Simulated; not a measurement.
# InGaPb3: what a guessed cell relaxes into, part 3 of 4

The task: take a trial cell of InGaPb3 to zero force and stress.

DFT PBE, scalar-relativistic, plane waves, PAW. Earlier steps stand in the parts before.

## (7) Coarse relaxation (after the kick)

input.yaml

```yaml
crystal:
  lattice:
    - [5.738493622, 0.0, 0.0]
    - [-1.2311570184, 5.6548501865, 0.0]
    - [-0.6939840577, -0.7526353971, 9.8269355523]
  atoms:
    - { symbol: In, position: [0.2048275688, 0.3951584759, 0.6286215177] }
    - { symbol: In, position: [0.8891687142, 0.7186140723, 0.1566839199] }
    - { symbol: Ga, position: [0.0024635938, 0.0909113583, 0.9911944373] }
    - { symbol: Ga, position: [0.6506093194, 0.3992486675, 0.507290377] }
    - { symbol: Pb, position: [0.2484592024, 0.8805248102, 0.7913123727] }
    - { symbol: Pb, position: [0.6872746312, 0.19023071, 0.2353146071] }
    - { symbol: Pb, position: [0.7213292344, 0.2960209103, 0.7931220128] }
    - { symbol: Pb, position: [0.3547933132, 0.6864471037, 0.3375939503] }
    - { symbol: Pb, position: [0.9237376715, 0.8973751116, 0.4925111438] }
    - { symbol: Pb, position: [0.3793667711, 0.5074988003, 0.0043256415] }
basis:
  ecutwfc: 420
kpoints:
  mp_grid: { grid: [4, 4, 2] }
hamiltonian:
  xc: pbe
scf:
  occupations: { method: gaussian, width: 0.1 }
  lower_state_search: "off"
output:
  forces: true
  stress: true
  eigenvalues: true
relax:
  adjacent_minimum: "off"
  f_tol: 0.04
  max_steps: 70
  cell: { stress_tol: 0.4 }
```

Launch:

```sh
dft run input.yaml --threads 1 --pin off --max-ram 2560MiB --backend cpu --events-out ev --progress --plain --runs-dir out
```

What it wrote:

```text
Warning: RAYON_NUM_THREADS=1 ignored (pool sized by the plan → 1); use --threads N
Engine: dft, x86_64-unknown-linux-gnu
Pseudopotentials: kind: paw
Pseudopotential: In, paw, valence charge 13, recommended cutoff 420 eV (normal), In.paw
Pseudopotential: Ga, paw, valence charge 13, recommended cutoff 420 eV (normal), Ga.paw
Pseudopotential: Pb, paw, valence charge 14, recommended cutoff 420 eV (normal), Pb.paw
Functional definition: PBE
  parameter kappa = 0.804
  parameter beta = 0.06672455060314922
  exchange = pbe_x(kappa = kappa, mu = beta*pi^2/3)
  correlation = pbe_c(beta = beta)
Crystal: 10 atoms, lattice volume = 318.887 Å³
Basis set: ecut = 420 eV, 6245 PW (Γ), exchange–correlation on 80×80×144 points (8 copies of the dense FFT grid, shifted against one another)
Bands: 82, of which v1, the nominal top of the filled ones, is band 68 counted from 1 (67 counted from 0)
Symmetry: 1 space group operations
Space group: P1 (ITA 1), of the structure as read, at distance tolerance 6.8e-5 Å
k-points: 20 of 32 (time reversal used)
Non-local potential: In, projectors of the file, l = 0: 2, l = 1: 2, l = 2: 2, l = 3: 2
Non-local potential: Ga, projectors of the file, l = 0: 2, l = 1: 2, l = 2: 3, l = 3: 1
Non-local potential: Pb, projectors of the file, l = 0: 2, l = 1: 2, l = 2: 2, l = 3: 2
PAW form: soft (Blöchl's): semilocal exchange-correlation on the pseudo side does not see the compensation charge
PAW one-centre angular grid: In, 590 points (default); XC on 64 Gauss nodes
PAW one-centre angular grid: Ga, 590 points (default); XC on 64 Gauss nodes
PAW one-centre angular grid: Pb, 590 points (default); XC on 64 Gauss nodes
Initial density: superposition of atomic densities (neutral atoms: chi_scale 0, normalization atom), corrected by the library's trained network
Initial wavefunctions: pseudopotential atomic-orbital guess
Functional: x = pbe(κ = 0.804, μ = 0.2195149727645171), c = pbe(β = 0.06672455060314922)
SCF iter   1: F=—  HF=-90198.713860 eV  |F-HF|=—  |Δ(HF+E_count)|=         —  Δρ=1.50e-3  dr2=1.61e-2  ethr=1.77e-3  ⟨swp⟩=7.6  Hψ=7162  notcnv=0  defer=8
preconditioner: auto → LDOS  [metal: Δε(μ)=0.025 eV  Ē_g=15.395 eV  σ=0.100 eV  W_gap=0.14  n_scr=74 (ndim 8)  ℏωp=24.2 eV  f_vac=0.017  D(μ)=4.19/eV (n_scr^D=20)  β→1.0]
SCF iter   2: F=—  HF=-90198.714355 eV  |F-HF|=—  |Δ(HF+E_count)|=   4.95e-4  Δρ=1.03e-3  dr2=5.44e-3  ethr=1.19e-5  ⟨swp⟩=2.0  Hψ=3264  notcnv=0  defer=9
SCF iter   3: F=—  HF=-90198.712954 eV  |F-HF|=—  |Δ(HF+E_count)|=   1.40e-3  Δρ=3.14e-4  dr2=5.18e-4  ethr=4.00e-6  ⟨swp⟩=2.0  Hψ=2865  notcnv=0  defer=9
SCF iter   4: F=—  HF=-90198.712839 eV  |F-HF|=—  |Δ(HF+E_count)|=   1.15e-4  Δρ=6.11e-5  dr2=1.96e-5  ethr=3.81e-7  ⟨swp⟩=2.8  Hψ=3001  notcnv=0  defer=9
SCF iter   5: F=—  HF=-90198.712828 eV  |F-HF|=—  |Δ(HF+E_count)|=   1.05e-5  Δρ=2.25e-5  dr2=2.51e-6  ethr=1.44e-8  ⟨swp⟩=2.0  Hψ=2853  notcnv=0  defer=9
SCF iter   6: F=-90198.712828 eV  HF=-90198.712828 eV  |F-HF|=1.92e-8  |Δ(HF+E_count)|=   2.92e-7  Δρ=5.85e-6  dr2=9.82e-8  ethr=7.35e-11  ⟨swp⟩=9.9  Hψ=9792  notcnv=0
SCF 1 converged in 6 iterations: F = -90198.712828 eV  dr2 = 9.82e-8
relax step   1: F+E_penalty+E_count = -90198.71282791 eV  Δ(F+E_penalty+E_count) = +0.000e0 eV  max|allowed force component| = 1.820e-1 eV/Å  Δτ_max = 0.0000 Å  P = +0.008 GPa  Ω = 318.887 Å³  (6 SCF iters, dr2 threshold 1.00e-7 eV, accepted)
Crystal: 10 atoms, lattice volume = 316.713 Å³
Basis set: ecut = 420 eV, 6207 PW (Γ), exchange–correlation on 80×80×144 points (8 copies of the dense FFT grid, shifted against one another)
Initial density: handed on by an earlier stage of this run
Initial wavefunctions: those handed on with the density
iter 1 solved again at ethr=4.12e-5 eV; its pass at ethr=3.10e-3 eV (dr2=5.60e-2 eV) is discarded
SCF iter   1: F=—  HF=-90198.811723 eV  |F-HF|=—  |Δ(HF+E_count)|=         —  Δρ=3.79e-3  dr2=5.66e-2  ethr=4.12e-5  ⟨swp⟩=1.6  Hψ=8199  notcnv=0
preconditioner: auto → LDOS  [metal: Δε(μ)=0.011 eV  Ē_g=15.400 eV  σ=0.100 eV  W_gap=0.06  n_scr=70 (ndim 8)  ℏωp=24.3 eV  f_vac=0.017  D(μ)=3.68/eV (n_scr^D=18)  β→1.0]
SCF iter   2: F=—  HF=-90198.810145 eV  |F-HF|=—  |Δ(HF+E_count)|=   1.58e-3  Δρ=2.79e-3  dr2=4.24e-2  ethr=4.12e-5  ⟨swp⟩=2.1  Hψ=3282  notcnv=0
SCF iter   3: F=—  HF=-90198.797121 eV  |F-HF|=—  |Δ(HF+E_count)|=   1.30e-2  Δρ=3.51e-4  dr2=4.88e-4  ethr=3.12e-5  ⟨swp⟩=2.0  Hψ=2988  notcnv=0
SCF iter   4: F=—  HF=-90198.797077 eV  |F-HF|=—  |Δ(HF+E_count)|=   4.44e-5  Δρ=9.71e-5  dr2=4.09e-5  ethr=3.59e-7  ⟨swp⟩=2.0  Hψ=3004  notcnv=0
SCF iter   5: F=—  HF=-90198.797074 eV  |F-HF|=—  |Δ(HF+E_count)|=   3.34e-6  Δρ=3.36e-5  dr2=3.77e-6  ethr=3.01e-8  ⟨swp⟩=2.0  Hψ=2997  notcnv=0
SCF iter   6: F=-90198.797074 eV  HF=-90198.797074 eV  |F-HF|=2.91e-7  |Δ(HF+E_count)|=   3.69e-7  Δρ=1.25e-5  dr2=4.06e-7  ethr=7.35e-10  ⟨swp⟩=8.1  Hψ=7686  notcnv=0
SCF 2 converged in 6 iterations: F = -90198.797074 eV  dr2 = 4.06e-7
relax step   2: F+E_penalty+E_count = -90198.79707387 eV  Δ(F+E_penalty+E_count) = -8.425e-2 eV  max|allowed force component| = 1.280e-1 eV/Å  Δτ_max = 0.1220 Å  P = +0.032 GPa  Ω = 316.713 Å³  energy of the carried Pulay correction = +3.391e-4 eV  (6 SCF iters, dr2 threshold 1.00e-6 eV, accepted)
Crystal: 10 atoms, lattice volume = 313.332 Å³
Basis set: ecut = 420 eV, 6141 PW (Γ), exchange–correlation on 80×80×144 points (8 copies of the dense FFT grid, shifted against one another)
iter 1 solved again at ethr=1.14e-4 eV; its pass at ethr=3.10e-3 eV (dr2=1.56e-1 eV) is discarded
SCF iter   1: F=—  HF=-90198.951146 eV  |F-HF|=—  |Δ(HF+E_count)|=         —  Δρ=6.91e-3  dr2=1.55e-1  ethr=1.14e-4  ⟨swp⟩=1.8  Hψ=8497  notcnv=0
preconditioner: auto → LDOS  [insulator: Δε(μ)=0.107 eV  Ē_g=15.414 eV  σ=0.100 eV  W_gap=0.52  n_scr=72 (ndim 8)  ℏωp=24.5 eV  f_vac=0.017  D(μ)=3.93/eV (n_scr^D=18)  ε∞_Penn≈3.5  β→1.0]
SCF iter   2: F=—  HF=-90198.944075 eV  |F-HF|=—  |Δ(HF+E_count)|=   7.07e-3  Δρ=4.69e-3  dr2=1.07e-1  ethr=1.14e-4  ⟨swp⟩=3.0  Hψ=3353  notcnv=0
SCF iter   3: F=—  HF=-90198.909022 eV  |F-HF|=—  |Δ(HF+E_count)|=   3.51e-2  Δρ=6.24e-4  dr2=1.47e-3  ethr=7.86e-5  ⟨swp⟩=2.0  Hψ=3278  notcnv=0
SCF iter   4: F=—  HF=-90198.908975 eV  |F-HF|=—  |Δ(HF+E_count)|=   4.71e-5  Δρ=1.95e-4  dr2=1.44e-4  ethr=1.08e-6  ⟨swp⟩=2.0  Hψ=3003  notcnv=0
SCF iter   5: F=—  HF=-90198.908941 eV  |F-HF|=—  |Δ(HF+E_count)|=   3.42e-5  Δρ=6.63e-5  dr2=1.29e-5  ethr=1.06e-7  ⟨swp⟩=3.0  Hψ=3331  notcnv=0
SCF iter   6: F=—  HF=-90198.908939 eV  |F-HF|=—  |Δ(HF+E_count)|=   1.75e-6  Δρ=2.65e-5  dr2=1.80e-6  ethr=9.45e-9  ⟨swp⟩=2.0  Hψ=2404  notcnv=0
SCF iter   7: F=-90198.908940 eV  HF=-90198.908939 eV  |F-HF|=4.03e-8  |Δ(HF+E_count)|=   1.93e-7  Δρ=7.67e-6  dr2=1.81e-7  ethr=7.35e-10  ⟨swp⟩=7.2  Hψ=7371  notcnv=0
SCF 3 converged in 7 iterations: F = -90198.908940 eV  dr2 = 1.81e-7
relax step   3: F+E_penalty+E_count = -90198.90893950 eV  Δ(F+E_penalty+E_count) = -1.119e-1 eV  max|allowed force component| = 1.135e-1 eV/Å  Δτ_max = 0.1953 Å  P = +0.084 GPa  Ω = 313.332 Å³  energy of the carried Pulay correction = +8.714e-4 eV  (7 SCF iters, dr2 threshold 1.00e-6 eV, accepted)
[... 12 lines left out ...]
relax step   4: F+E_penalty+E_count = -90199.00762541 eV  Δ(F+E_penalty+E_count) = -9.869e-2 eV  max|allowed force component| = 1.791e-1 eV/Å  Δτ_max = 0.1909 Å  P = +0.020 GPa  Ω = 311.452 Å³  energy of the carried Pulay correction = +1.170e-3 eV  (7 SCF iters, dr2 threshold 8.05e-7 eV, accepted)
[... 12 lines left out ...]
relax step   5: F+E_penalty+E_count = -90199.09558712 eV  Δ(F+E_penalty+E_count) = -8.796e-2 eV  max|allowed force component| = 1.616e-1 eV/Å  Δτ_max = 0.1913 Å  P = -0.015 GPa  Ω = 309.717 Å³  energy of the carried Pulay correction = +1.447e-3 eV  (7 SCF iters, dr2 threshold 1.00e-6 eV, accepted)
[... 12 lines left out ...]
relax step   6: F+E_penalty+E_count = -90199.17189420 eV  Δ(F+E_penalty+E_count) = -7.631e-2 eV  max|allowed force component| = 1.180e-1 eV/Å  Δτ_max = 0.1950 Å  P = +0.037 GPa  Ω = 307.632 Å³  energy of the carried Pulay correction = +1.783e-3 eV  (7 SCF iters, dr2 threshold 1.00e-6 eV, accepted)
[... 12 lines left out ...]
relax step   7: F+E_penalty+E_count = -90199.22280443 eV  Δ(F+E_penalty+E_count) = -5.091e-2 eV  max|allowed force component| = 9.345e-2 eV/Å  Δτ_max = 0.1950 Å  P = +0.079 GPa  Ω = 306.362 Å³  energy of the carried Pulay correction = +1.989e-3 eV  (7 SCF iters, dr2 threshold 8.71e-7 eV, accepted)
[... 12 lines left out ...]
relax step   8: F+E_penalty+E_count = -90199.26371413 eV  Δ(F+E_penalty+E_count) = -4.091e-2 eV  max|allowed force component| = 5.662e-2 eV/Å  Δτ_max = 0.2000 Å  P = +0.028 GPa  Ω = 305.443 Å³  energy of the carried Pulay correction = +2.138e-3 eV  (7 SCF iters, dr2 threshold 5.46e-7 eV, accepted)
[... 15 lines left out ...]
relax step   9: F+E_penalty+E_count = -90199.28351168 eV  Δ(F+E_penalty+E_count) = -1.980e-2 eV  max|allowed force component| = 1.313e-1 eV/Å  Δτ_max = 0.1670 Å  P = -0.118 GPa  Ω = 304.619 Å³  energy of the carried Pulay correction = +2.272e-3 eV  (10 SCF iters, dr2 threshold 2.00e-7 eV, accepted)
Crystal: 10 atoms, lattice volume = 302.524 Å³
Basis set: ecut = 420 eV, 5927 PW (Γ), exchange–correlation on 80×80×144 points (8 copies of the dense FFT grid, shifted against one another)
iter 1 solved again at ethr=5.22e-5 eV; its pass at ethr=3.10e-3 eV (dr2=7.10e-2 eV) is discarded
SCF iter   1: F=—  HF=-90199.317272 eV  |F-HF|=—  |Δ(HF+E_count)|=         —  Δρ=4.22e-3  dr2=7.08e-2  ethr=5.22e-5  ⟨swp⟩=2.0  Hψ=9871  notcnv=0
preconditioner: auto → Kerker (q_TF=auto, 2.388 Å⁻¹)  [metal: Δε(μ)=0.064 eV  Ē_g=15.391 eV  σ=0.100 eV  W_gap=0.35  n_scr=76 (ndim 8)  ℏωp=24.9 eV  f_vac=0.002  D(μ)=3.02/eV (n_scr^D=14)]
SCF iter   2: F=—  HF=-90199.304022 eV  |F-HF|=—  |Δ(HF+E_count)|=   1.33e-2  Δρ=2.25e-3  dr2=2.69e-2  ethr=5.21e-5  ⟨swp⟩=1.6  Hψ=1706  notcnv=0
SCF iter   3: F=—  HF=-90199.299970 eV  |F-HF|=—  |Δ(HF+E_count)|=   4.05e-3  Δρ=6.02e-4  dr2=1.19e-3  ethr=1.97e-5  ⟨swp⟩=2.9  Hψ=3401  notcnv=0
SCF iter   4: F=—  HF=-90199.299872 eV  |F-HF|=—  |Δ(HF+E_count)|=   9.83e-5  Δρ=2.76e-4  dr2=4.25e-4  ethr=8.77e-7  ⟨swp⟩=2.6  Hψ=3070  notcnv=0
SCF iter   5: F=—  HF=-90199.299708 eV  |F-HF|=—  |Δ(HF+E_count)|=   1.63e-4  Δρ=1.37e-4  dr2=1.00e-4  ethr=3.13e-7  ⟨swp⟩=3.0  Hψ=2602  notcnv=0
SCF iter   6: F=—  HF=-90199.299681 eV  |F-HF|=—  |Δ(HF+E_count)|=   2.73e-5  Δρ=4.82e-5  dr2=1.18e-5  ethr=7.37e-8  ⟨swp⟩=2.5  Hψ=3248  notcnv=0
SCF iter   7: F=—  HF=-90199.299682 eV  |F-HF|=—  |Δ(HF+E_count)|=   8.94e-7  Δρ=1.49e-5  dr2=1.70e-6  ethr=8.66e-9  ⟨swp⟩=2.0  Hψ=2738  notcnv=0
SCF iter   8: F=-90199.299682 eV  HF=-90199.299682 eV  |F-HF|=2.24e-7  |Δ(HF+E_count)|=   1.60e-7  Δρ=6.77e-6  dr2=2.44e-7  ethr=7.35e-10  ⟨swp⟩=9.5  Hψ=9633  notcnv=0
SCF 10 converged in 8 iterations: F = -90199.299682 eV  dr2 = 2.44e-7
relax step  10: F+E_penalty+E_count = -90199.29968171 eV  Δ(F+E_penalty+E_count) = -1.617e-2 eV  max|allowed force component| = 9.145e-2 eV/Å  Δτ_max = 0.1304 Å  P = -0.043 GPa  Ω = 302.524 Å³  energy of the carried Pulay correction = +2.616e-3 eV  (8 SCF iters, dr2 threshold 1.00e-6 eV, accepted)
Step cancelled. What follows is not a result of the run: it is the report of the last solve that finished, which converged after 8 SCF iterations.
Free energy (F): -90199.299682 eV
Harris-Foulkes:  -90199.299682 eV  (|F-HF|=2.24e-7)
Internal energy: -90199.284449 eV  (E = F + TS)
E sigma→0 (E₀):  -90199.292065 eV
Entropy (-TS):   -0.015233 eV (-1.523 meV/atom)
Fermi energy:    9.159136 eV
--- Per-component energies (eV) ---
  E_band       = -524.791287
  E_kinetic    = 2440.451523
  E_local      = -13106.096233  (includes V_loc(G=0)·N_el)
  E_nonlocal   = 3672.533906
  E_hartree    = 5495.764009
  E_xc         = -1891.849996
  E_vxc        = -1106.274869  (∫ρ·V_xc dr)
  E_paw        = -74708.277942  (= ΣΔE_a)
  E_vpaw       = -3416.944486  (= ΣTr[D̂ρ^β])
  E_aug_tail   = 0.000256  (compensation charges beyond the density's cutoff)
  E_ewald      = -12101.809973
  E_smearing   = -0.015233  (= −TS)
  E_closure    = 0.000000  (closes the sum)
  Σ components = -90199.299682   (vs F -90199.299682, Δ=0.00e0)
--- Forces (eV/Å), atoms counted from 1 ---
  atom   1  In     0.02977977     0.04243724    -0.05005004
  atom   2  In    -0.09145323    -0.03238330     0.05813606
  atom   3  Ga    -0.03687888    -0.06737621    -0.01691993
  atom   4  Ga     0.01478566     0.01939729    -0.01709319
  atom   5  Pb    -0.02307636    -0.00532273    -0.05122660
  atom   6  Pb     0.05327603     0.01896609    -0.01385460
  atom   7  Pb    -0.01332681    -0.05511717     0.01472629
  atom   8  Pb    -0.05705564    -0.02438011     0.04331356
  atom   9  Pb     0.06654021     0.03746611     0.03358852
  atom  10  Pb     0.05738034     0.06631789    -0.00056664
  max |Σ_I F_I| component: 5.34e-5 eV/Å
--- Stress (GPa, compression-positive) ---
       -0.146230       0.105954      -0.028141
        0.105955       0.060142      -0.296359
       -0.028141      -0.296359      -0.121647
  P = ⅓ Tr σ = -0.0692 GPa (-0.692 kbar)
--- Band table (eV; the first three rows and the last of 20) ---
  k-point 0: bands = ["-7.9321", "-7.9126", "-7.9026", "-7.8834", "-7.8730", "-7.8672", "-7.8531", "-7.8436", "-7.8343", "-7.8263", "-7.8138", "-7.8050", "-7.7850", "-7.7785", "-7.7697", "-7.7666", "-7.7609", "-7.7511", "-7.7377", "-7.7321", "-7.7256", "-7.7203", "-7.7083", "-7.7004", "-7.6953", "-7.6837", "-7.6740", "-7.6496", "-7.6459", "-7.6107", "-5.7697", "-5.7123", "-5.7008", "-5.6939", "-5.6874", "-5.6784", "-5.6763", "-5.6700", "-5.6658", "-5.6546", "-5.3597", "-5.3535", "-5.3504", "-5.3417", "-5.3402", "-5.3380", "-5.3328", "-5.3244", "-5.3221", "-5.3015", "-1.7980", "-0.5516", "0.0946", "1.8426", "2.0657", "2.3832", "3.4631", "4.6284", "5.3213", "5.6853", "6.1902", "6.6615", "6.8727", "7.3407", "7.5091", "7.7536", "8.1636", "8.4840", "8.6148", "8.7079", "9.1268", "9.5806", "9.9066", "10.1182", "10.5416", "10.7223", "11.6226", "12.7448", "12.9756", "13.1807", "13.6762", "13.8886"]
  k-point 1: bands = ["-7.9327", "-7.9126", "-7.8999", "-7.8833", "-7.8718", "-7.8627", "-7.8548", "-7.8438", "-7.8375", "-7.8233", "-7.8155", "-7.8036", "-7.7884", "-7.7856", "-7.7691", "-7.7632", "-7.7579", "-7.7510", "-7.7366", "-7.7326", "-7.7238", "-7.7211", "-7.7122", "-7.7078", "-7.6949", "-7.6762", "-7.6708", "-7.6585", "-7.6399", "-7.6113", "-5.7697", "-5.7123", "-5.7007", "-5.6938", "-5.6875", "-5.6785", "-5.6763", "-5.6699", "-5.6661", "-5.6545", "-5.3588", "-5.3531", "-5.3511", "-5.3416", "-5.3403", "-5.3377", "-5.3330", "-5.3250", "-5.3220", "-5.3015", "-1.6113", "-1.1579", "0.9633", "1.5531", "2.0287", "2.3174", "3.6750", "3.9751", "5.1519", "5.8844", "6.4302", "6.7318", "7.0501", "7.3391", "7.5054", "7.7687", "7.8263", "8.1554", "8.6374", "8.8483", "9.6400", "9.8206", "10.1041", "10.5792", "10.8215", "11.1650", "11.4470", "11.6277", "11.7053", "12.7136", "13.3189", "13.8161"]
  k-point 2: bands = ["-7.9432", "-7.9366", "-7.9003", "-7.8908", "-7.8760", "-7.8557", "-7.8476", "-7.8429", "-7.8357", "-7.8289", "-7.8118", "-7.7966", "-7.7895", "-7.7837", "-7.7774", "-7.7688", "-7.7637", "-7.7474", "-7.7387", "-7.7294", "-7.7222", "-7.7110", "-7.7013", "-7.6988", "-7.6869", "-7.6738", "-7.6667", "-7.6515", "-7.6359", "-7.6224", "-5.7627", "-5.7076", "-5.7006", "-5.6928", "-5.6891", "-5.6778", "-5.6757", "-5.6698", "-5.6647", "-5.6551", "-5.3636", "-5.3553", "-5.3494", "-5.3448", "-5.3427", "-5.3400", "-5.3337", "-5.3310", "-5.3249", "-5.2923", "-1.4771", "-0.3290", "0.3459", "0.9913", "1.7351", "2.0011", "3.2831", "4.2534", "4.7185", "5.3686", "6.5110", "6.8157", "7.1860", "7.4621", "7.6238", "8.0999", "8.4449", "8.7673", "9.0500", "9.4462", "9.9752", "10.1410", "10.2706", "10.8111", "11.1847", "11.2532", "11.5139", "11.8130", "12.3888", "12.6561", "12.9858", "13.3818"]
  k-point 19: bands = ["-7.9570", "-7.9478", "-7.8884", "-7.8827", "-7.8695", "-7.8646", "-7.8570", "-7.8461", "-7.8366", "-7.8213", "-7.8130", "-7.7987", "-7.7927", "-7.7914", "-7.7762", "-7.7666", "-7.7610", "-7.7512", "-7.7415", "-7.7354", "-7.7172", "-7.7118", "-7.6994", "-7.6982", "-7.6792", "-7.6731", "-7.6660", "-7.6553", "-7.6280", "-7.6143", "-5.7321", "-5.7251", "-5.6975", "-5.6931", "-5.6908", "-5.6797", "-5.6785", "-5.6703", "-5.6633", "-5.6554", "-5.3620", "-5.3546", "-5.3478", "-5.3441", "-5.3401", "-5.3352", "-5.3318", "-5.3264", "-5.3229", "-5.3067", "-0.0887", "-0.0030", "0.1451", "0.5717", "0.9320", "1.3373", "3.1628", "3.8302", "4.0086", "4.2812", "5.9524", "6.0140", "6.3054", "7.1648", "8.1842", "8.8212", "9.4337", "9.7749", "10.0890", "10.3545", "10.8258", "11.1930", "11.6762", "11.7863", "12.0014", "12.1449", "12.3611", "12.5499", "12.6792", "12.8589", "12.9176", "13.6142"]
End of that report.
Error: SIGTERM received: cancelled by the caller after 10 completed ionic steps
```

Run time: 10 min. Hardware: 1 thread of Intel Xeon Platinum 8375C at 2.90GHz (Ice Lake), shared host.


(Part 3 of 4 ends here.)
